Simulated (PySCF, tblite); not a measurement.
**C₅H₉BO₂S: geometry, infrared bands and NMR shifts**

Wanted: the infrared bands and NMR shifts of C₅H₉BO₂S (`B1C[C@@H]2OCS[C@H](C1)O2`), by calculation.

The runs use tblite 0.8.0 and PySCF 2.14.0, with density-fitted response routines of our own; the level of theory stands in each step. All values are computed, except where a source is named. Atoms are numbered from 0 throughout.

**1. The molecule as given**

18 atoms, charge 0, multiplicity 1; geometry from: force field or distance geometry start.

Bonds of the start (Å): B0–C1 1.57, C1–C2 1.54, C2–O3 1.41, O3–C4 1.40, C4–S5 1.82, S5–C6 1.83, C6–C7 1.54, C6–O8 1.43, C7–B0 1.59, O8–C2 1.43, B0–H9 1.19, C1–H10 1.10, C1–H11 1.12, C2–H12 1.10, C4–H13 1.12, C4–H14 1.10, C6–H15 1.10, C7–H16 1.11, C7–H17 1.11.

**2. Relaxing the molecule with GFN2-xTB**

Job settings and geometry (Å):

```
{"job": {"kind": "relax", "xc": "GFN2-xTB", "basis": "xTB"}, "charge": 0, "multiplicity": 1}
B     -1.691200    -0.594200    -0.013000
C     -0.559800    -1.615900    -0.405200
C      0.811300    -0.919400    -0.277100
O      1.113900    -0.707800     1.085900
C      1.753300     0.514900     1.321700
S      0.546900     1.859700     1.099000
C     -0.011400     1.288500    -0.550000
C     -1.496600     0.894900    -0.545500
O      0.829900     0.265700    -1.078400
H     -2.405200    -0.801600     0.919900
H     -0.716900    -1.959900    -1.443200
H     -0.598700    -2.505700     0.280200
H      1.560500    -1.607400    -0.684200
H      2.638900     0.651500     0.643000
H      2.119200     0.552200     2.362200
H      0.080800     2.169900    -1.200000
H     -1.883300     0.926800    -1.589000
H     -2.100300     1.594200     0.062300
```

Run with:

```sh
> OMP_NUM_THREADS=1 python probes_run.py task.json out
```

This one command runs all jobs of the session in turn.

The log of the run:

```text
step      E/eV     max force
  0    -759.01936    1.295
  1    -759.14819    0.753
  2    -759.21335    0.425
  3    -759.23518    0.370
  4    -759.26245    0.358
  5    -759.27942    0.380
  6    -759.29339    0.236
  7    -759.30040    0.196
  8    -759.30547    0.172
  9    -759.30945    0.137
 10    -759.31269    0.114
 11    -759.31506    0.122
 12    -759.31733    0.105
 13    -759.32000    0.126
 14    -759.32249    0.112
 15    -759.32396    0.074
 16    -759.32468    0.056
 17    -759.32522    0.071
 18    -759.32582    0.075
 19    -759.32647    0.057
 20    -759.32710    0.076
 21    -759.32769    0.082
 22    -759.32826    0.070
 23    -759.32880    0.055
 24    -759.32932    0.059
 25    -759.32983    0.048
 26    -759.33030    0.041
 27    -759.33067    0.045
 28    -759.33094    0.039
 29    -759.33122    0.037
 30    -759.33160    0.050
 31    -759.33216    0.062
 32    -759.33297    0.075
 33    -759.33401    0.087
 34    -759.33519    0.097
 35    -759.33638    0.082
 36    -759.33752    0.079
 37    -759.33870    0.080
 38    -759.34000    0.098
 39    -759.34135    0.108
 40    -759.34245    0.086
 41    -759.34325    0.057
 42    -759.34374    0.072
 43    -759.34418    0.095
 44    -759.34463    0.059
 45    -759.34513    0.044
 46    -759.34534    0.046
 47    -759.34563    0.032
 48    -759.34577    0.027
 49    -759.34587    0.021
 50    -759.34594    0.024
 51    -759.34603    0.024
 52    -759.34611    0.020
 53    -759.34617    0.019
 54    -759.34622    0.019
 55    -759.34628    0.019
 56    -759.34635    0.018
 57    -759.34642    0.019
 58    -759.34647    0.015
 59    -759.34650    0.014
 60    -759.34652    0.010
 61    -759.34654    0.009
```

Along the way: (not every step is listed)

```csv
step,energy from step 0 (eV),largest force (eV/Å)
0,0.0000,1.2948
1,-0.1288,0.7530
2,-0.1940,0.4246
3,-0.2158,0.3699
4,-0.2431,0.3579
5,-0.2601,0.3805
6,-0.2740,0.2359
7,-0.2810,0.1960
8,-0.2861,0.1722
12,-0.2980,0.1053
16,-0.3053,0.0557
20,-0.3077,0.0757
24,-0.3100,0.0594
28,-0.3116,0.0389
32,-0.3136,0.0749
36,-0.3182,0.0788
40,-0.3231,0.0860
44,-0.3253,0.0591
48,-0.3264,0.0266
52,-0.3267,0.0201
56,-0.3270,0.0185
57,-0.3271,0.0188
58,-0.3271,0.0153
59,-0.3271,0.0145
60,-0.3272,0.0104
61,-0.3272,0.0090
```

Distances of close pairs at the start and the end, largest changes first:

| bond | before (Å) | after (Å) | change (Å) |
| --- | --- | --- | --- |
| S5–C6 | 1.832 | 1.869 | +0.036 |
| C1–H11 | 1.124 | 1.090 | -0.034 |
| C6–O8 | 1.426 | 1.393 | -0.033 |
| C2–O8 | 1.431 | 1.402 | -0.029 |
| C4–H13 | 1.124 | 1.097 | -0.027 |
| B0–H9 | 1.193 | 1.169 | -0.024 |
| B0–C7 | 1.593 | 1.572 | -0.021 |
| O3–C4 | 1.400 | 1.382 | -0.018 |

The next job starts from the end point, and lists it.

**3. Harmonic vibrations with GFN2-xTB**

Job settings and geometry (Å):

```
{"job": {"kind": "ir", "xc": "GFN2-xTB", "basis": "xTB"}, "charge": 0, "multiplicity": 1}
B     -1.728734    -0.605321    -0.025463
C     -0.554508    -1.619460    -0.299398
C      0.804309    -0.911644    -0.291352
O      1.145977    -0.685985     1.070366
C      1.794115     0.513997     1.292415
S      0.645576     1.919892     1.044757
C     -0.014639     1.283866    -0.583687
C     -1.487002     0.893960    -0.431939
O      0.814996     0.266419    -1.050499
H     -2.761190    -0.957448     0.393788
H     -0.697450    -2.065760    -1.287356
H     -0.505470    -2.440788     0.415104
H      1.594499    -1.529190    -0.753115
H      2.649807     0.658731     0.621708
H      2.106049     0.538166     2.334499
H      0.119785     2.110210    -1.287422
H     -1.968863     1.024054    -1.408446
H     -1.966014     1.612618     0.234385
```

The log of the run:

```text
mode    cm-1     km/mol
  1      50.6      2.42
  2     106.7      1.73
  3     255.9     10.16
  4     279.4      2.72
  5     314.1      8.92
  6     360.9      4.46
  7     412.4     13.28
  8     428.9      2.73
  9     518.6      4.62
 10     565.9      2.51
 11     594.0      0.88
 12     638.2      4.79
 13     676.9      2.55
 14     694.3      8.46
 15     804.0     15.43
 16     818.9     21.25
 17     864.3     41.17
 18     876.1      8.37
 19     901.4     12.34
 20     922.6     94.38
 21     957.8     95.48
 22     972.0     10.64
 23    1062.7     36.85
 24    1081.7     42.14
 25    1100.9     11.11
 26    1120.4     27.81
 27    1137.6     53.01
 28    1162.2    271.12
 29    1202.6     51.06
 30    1206.1     12.18
 31    1228.5      3.41
 32    1248.8     32.29
 33    1267.0     97.01
 34    1295.3     27.33
 35    1306.5     28.53
 36    1328.0     27.67
 37    1415.5      0.16
 38    1420.3     15.82
 39    1423.9     14.93
 40    2661.1    125.98
 41    2838.1     72.24
 42    2897.3     30.49
 43    2919.4     12.79
 44    2942.3     19.61
 45    2955.7     14.34
 46    2995.4     10.78
 47    3006.3     14.13
 48    3024.0      5.47
```

Which atoms move in the most intense modes:

```csv
cm⁻¹,km/mol,atoms
923,94.4,"C4 18 %, C2 17 %, H14 16 %, H13 11 %"
958,95.5,"H14 16 %, C2 15 %, O3 14 %, H13 12 %"
1138,53.0,"C6 18 %, C2 17 %, O8 13 %, B0 11 %"
1162,271.1,"B0 39 %, H9 14 %"
1203,51.1,"H15 51 %, H17 10 %"
1267,97.0,"C1 18 %, H11 17 %, H15 11 %, C7 10 %"
2661,126.0,H9 92 %
2838,72.2,H12 93 %
```

**4. NMR shieldings: PBE0/pcSseg-1**

The job, as its differences from that of step 3:

```diff
@@ -1,2 +1,2 @@
-{"job": {"kind": "ir", "xc": "GFN2-xTB", "basis": "xTB"}, "charge": 0, "multiplicity": 1}
+{"job": {"kind": "nmr", "xc": "PBE0", "basis": "pcSseg-1"}, "charge": 0, "multiplicity": 1}
 B     -1.728734    -0.605321    -0.025463
```

Method: GIAO PBE0/pcSseg-1 NMR shielding, non-relativistic, gas phase.

The log of the run:

```text
coarse grid: 15896 points
cycle   1  E = -768.5982784177  dE =  1.453e+00  |g| = 7.712e-01  |ddm| = 3.904e+00
cycle   2  E = -768.5303889336  dE =  6.789e-02  |g| = 1.008e+00  |ddm| = 1.270e+00
cycle   3  E = -768.7102648094  dE = -1.799e-01  |g| = 1.023e-01  |ddm| = 7.614e-01
cycle   4  E = -768.7120755878  dE = -1.811e-03  |g| = 4.127e-02  |ddm| = 1.285e-01
cycle   5  E = -768.7124435136  dE = -3.679e-04  |g| = 8.357e-03  |ddm| = 4.601e-02
cycle   6  E = -768.7124568780  dE = -1.336e-05  |g| = 3.670e-03  |ddm| = 1.050e-02
cycle   7  E = -768.7124596730  dE = -2.795e-06  |g| = 7.561e-04  |ddm| = 3.644e-03
final grid: 149760 points
cycle   8  E = -768.7875346529  dE = -3.575e-05  |g| = 1.475e-02  |ddm| = 3.352e-02
cycle   9  E = -768.7874958141  dE =  3.884e-05  |g| = 2.072e-02  |ddm| = 2.501e-02
cycle  10  E = -768.7875762274  dE = -8.041e-05  |g| = 1.023e-03  |ddm| = 1.475e-02
cycle  11  E = -768.7875764385  dE = -2.111e-07  |g| = 2.616e-04  |ddm| = 1.149e-03
cycle  12  E = -768.7875764529  dE = -1.442e-08  |g| = 8.188e-05  |ddm| = 3.626e-04
cycle  13  E = -768.7875764543  dE = -1.359e-09  |g| = 2.822e-05  |ddm| = 1.065e-04
cycle  14  E = -768.7875764544  dE = -1.669e-10  |g| = 6.429e-06  |ddm| = 2.980e-05
converged SCF energy = -768.7875764544

GIAO shielding tensors (ppm)
atom      isotropic    diamagn.    paramagn.     s11        s22        s33       span
  0 B       10.780     185.699    -174.919    -68.835    -31.431    132.607    201.442
  1 C      150.854     251.567    -100.713    122.175    143.899    186.487     64.313
  2 C       87.745     243.354    -155.609     70.137     85.993    107.106     36.969
  3 O      249.240     400.381    -151.141    207.489    248.996    291.235     83.746
  4 C      120.962     245.370    -124.408     88.991    119.101    154.794     65.804
  5 S      395.645    1056.233    -660.587    239.863    324.549    622.524    382.661
  6 C      110.715     243.263    -132.548     82.972    108.692    140.482     57.510
  7 C      145.155     252.138    -106.984    112.807    135.755    186.903     74.096
  8 O      261.557     397.744    -136.187    186.790    274.273    323.608    136.818
  9 H       23.335      28.090      -4.755     18.035     25.387     26.583      8.548
 10 H       30.527      29.492       1.036     25.668     28.832     37.082     11.414
 11 H       29.476      29.680      -0.205     25.273     28.736     34.418      9.146
 12 H       25.889      30.074      -4.185     22.992     23.808     30.866      7.873
 13 H       26.162      29.200      -3.037     20.328     26.005     32.153     11.824
 14 H       27.261      28.137      -0.876     22.509     25.629     33.645     11.136
 15 H       25.732      29.952      -4.221     22.653     24.263     30.278      7.625
 16 H       29.964      29.157       0.807     24.650     28.223     37.021     12.371
 17 H       29.274      29.836      -0.562     24.301     29.557     33.964      9.663
```

It took 35 s on 1 thread of Arm Neoverse V1, shared host; peak memory 0.98 GiB.

The references, computed at this level on geometries of the same kind, shield at (ppm): ¹H TMS 31.72, ¹³C TMS 186.9, ¹⁷O H2O 336.1, ¹¹B BF3·OEt2 100.1, ³³S CS2 504. Their shielding less the atom's gives the shift. The references are single molecules in the gas phase, so shifts against H2O, NH3, PH3, H3PO4 or CFCl3 are not on the usual liquid scales and can be off by tens of ppm.

```
atoms                                              environment  σ (ppm)  δ (ppm)  δ scaled to CDCl3
   C2                           sp3 carbon bearing two oxygens     87.7     99.2               94.9
   C6                                 sp3 CH bonded to O and S    110.7     76.2               68.1
   C4                                sp3 CH2 bonded to O and S    121.0     66.0               58.1
   C7                                      sp3 CH2 bonded to B    145.2     41.8               38.9
   C1                                      sp3 CH2 bonded to B    150.9     36.1               33.3
   H9  hydrogen on a boron bonded to 2 C, in a 6-membered ring    23.34     8.38                  –
  H15                  hydrogen on an sp3 CH bonded to O and S    25.73     5.99               5.75
  H12            hydrogen on an sp3 carbon bearing two oxygens    25.89     5.83               5.60
  H13                 hydrogen on an sp3 CH2 bonded to O and S    26.16     5.55               5.34
  H14                 hydrogen on an sp3 CH2 bonded to O and S    27.26     4.46               4.31
  H17                       hydrogen on an sp3 CH2 bonded to B    29.27     2.44               2.41
  H11                       hydrogen on an sp3 CH2 bonded to B    29.48     2.24               2.22
  H16                       hydrogen on an sp3 CH2 bonded to B    29.96     1.75               1.76
  H10                       hydrogen on an sp3 CH2 bonded to B    30.53     1.19               1.23
   B0             boron bonded to 2 C, H, in a 6-membered ring     10.8     89.3                  –
   O3                                             ether oxygen    249.2     86.8                  –
   O8                                             ether oxygen    261.6     74.5                  –
   S5                                           sulfide sulfur      396      108                  –
```

The scaled column applies a straight-line fit of computed shieldings to shifts measured in CDCl3, with any fitted terms for Cl, Br or S neighbours (root-mean-square error 0.16 ppm for H, 1.9 ppm for C).

Charges from the same density, by scheme (e):

```
atoms  Mulliken    IAO  Hirshfeld  ESP fit
   B0      0.41   0.21       0.19     0.62
   C1     -0.41  -0.43      -0.16    -0.64
   C2      0.32   0.27       0.11     0.65
   O3     -0.49  -0.40      -0.14    -0.43
   C4     -0.03  -0.13      -0.01    -0.06
   S5     -0.06  -0.02      -0.06    -0.34
   C6     -0.04   0.02       0.04     0.60
   C7     -0.41  -0.43      -0.16    -0.61
   O8     -0.48  -0.38      -0.13    -0.54
```

Mayer bond orders: B0–C1 0.96, C1–C2 1.05, C2–O3 0.90, O3–C4 0.94, C4–S5 1.00, S5–C6 0.98, C6–C7 0.98, C6–O8 0.94, C7–B0 0.98, O8–C2 0.94.

Ring of atoms B0, C1, C2, C6, C7, O8: NICS(0) 2.4, NICS(1) -0.5, NICS(1)zz 1.4 ppm (means of both faces).

Ring of atoms C2, O3, C4, S5, C6, O8: NICS(0) -3.1, NICS(1) -1.5, NICS(1)zz 3.6 ppm (means of both faces).

**5. Results**

| quantity | value |
| --- | --- |
| strongest single infrared mode (GFN2-xTB) | 1162 cm⁻¹, 271 km/mol |
| zero-point energy (GFN2-xTB) | 86.1 kcal/mol |
| ¹³C shifts against TMS (PBE0/pcSseg-1) | 99.2, 76.2, 66.0, 41.8, 36.1 ppm |
| ¹H shifts against TMS (PBE0/pcSseg-1) | 8.38, 5.99, 5.83, 5.55, 4.46, 2.44, 2.24, 1.75, 1.19 ppm |
| ¹¹B shifts against BF3·OEt2 (PBE0/pcSseg-1) | 89.3 ppm |
| ¹⁷O shifts against H2O (PBE0/pcSseg-1) | 86.8, 74.5 ppm |
| ³³S shifts against CS2 (PBE0/pcSseg-1) | 108 ppm |

**Reading.** Relaxing lowered the energy by 0.327 eV in 61 steps; the close pair that moved most is S5–C6, from 1.832 to 1.869 Å. No mode is imaginary among the 48: a minimum at this level. The strongest single mode, at 1162 cm⁻¹, is spread over many atoms; the largest shares are those of B0, H9. Unscaled tight-binding wavenumbers are off by several per cent, some by more. Its intensities can rank the bands wrongly. At PBE0/pcSseg-1: Shielding is most anisotropic at S5 (span 383 ppm, paramagnetic term -661 ppm).
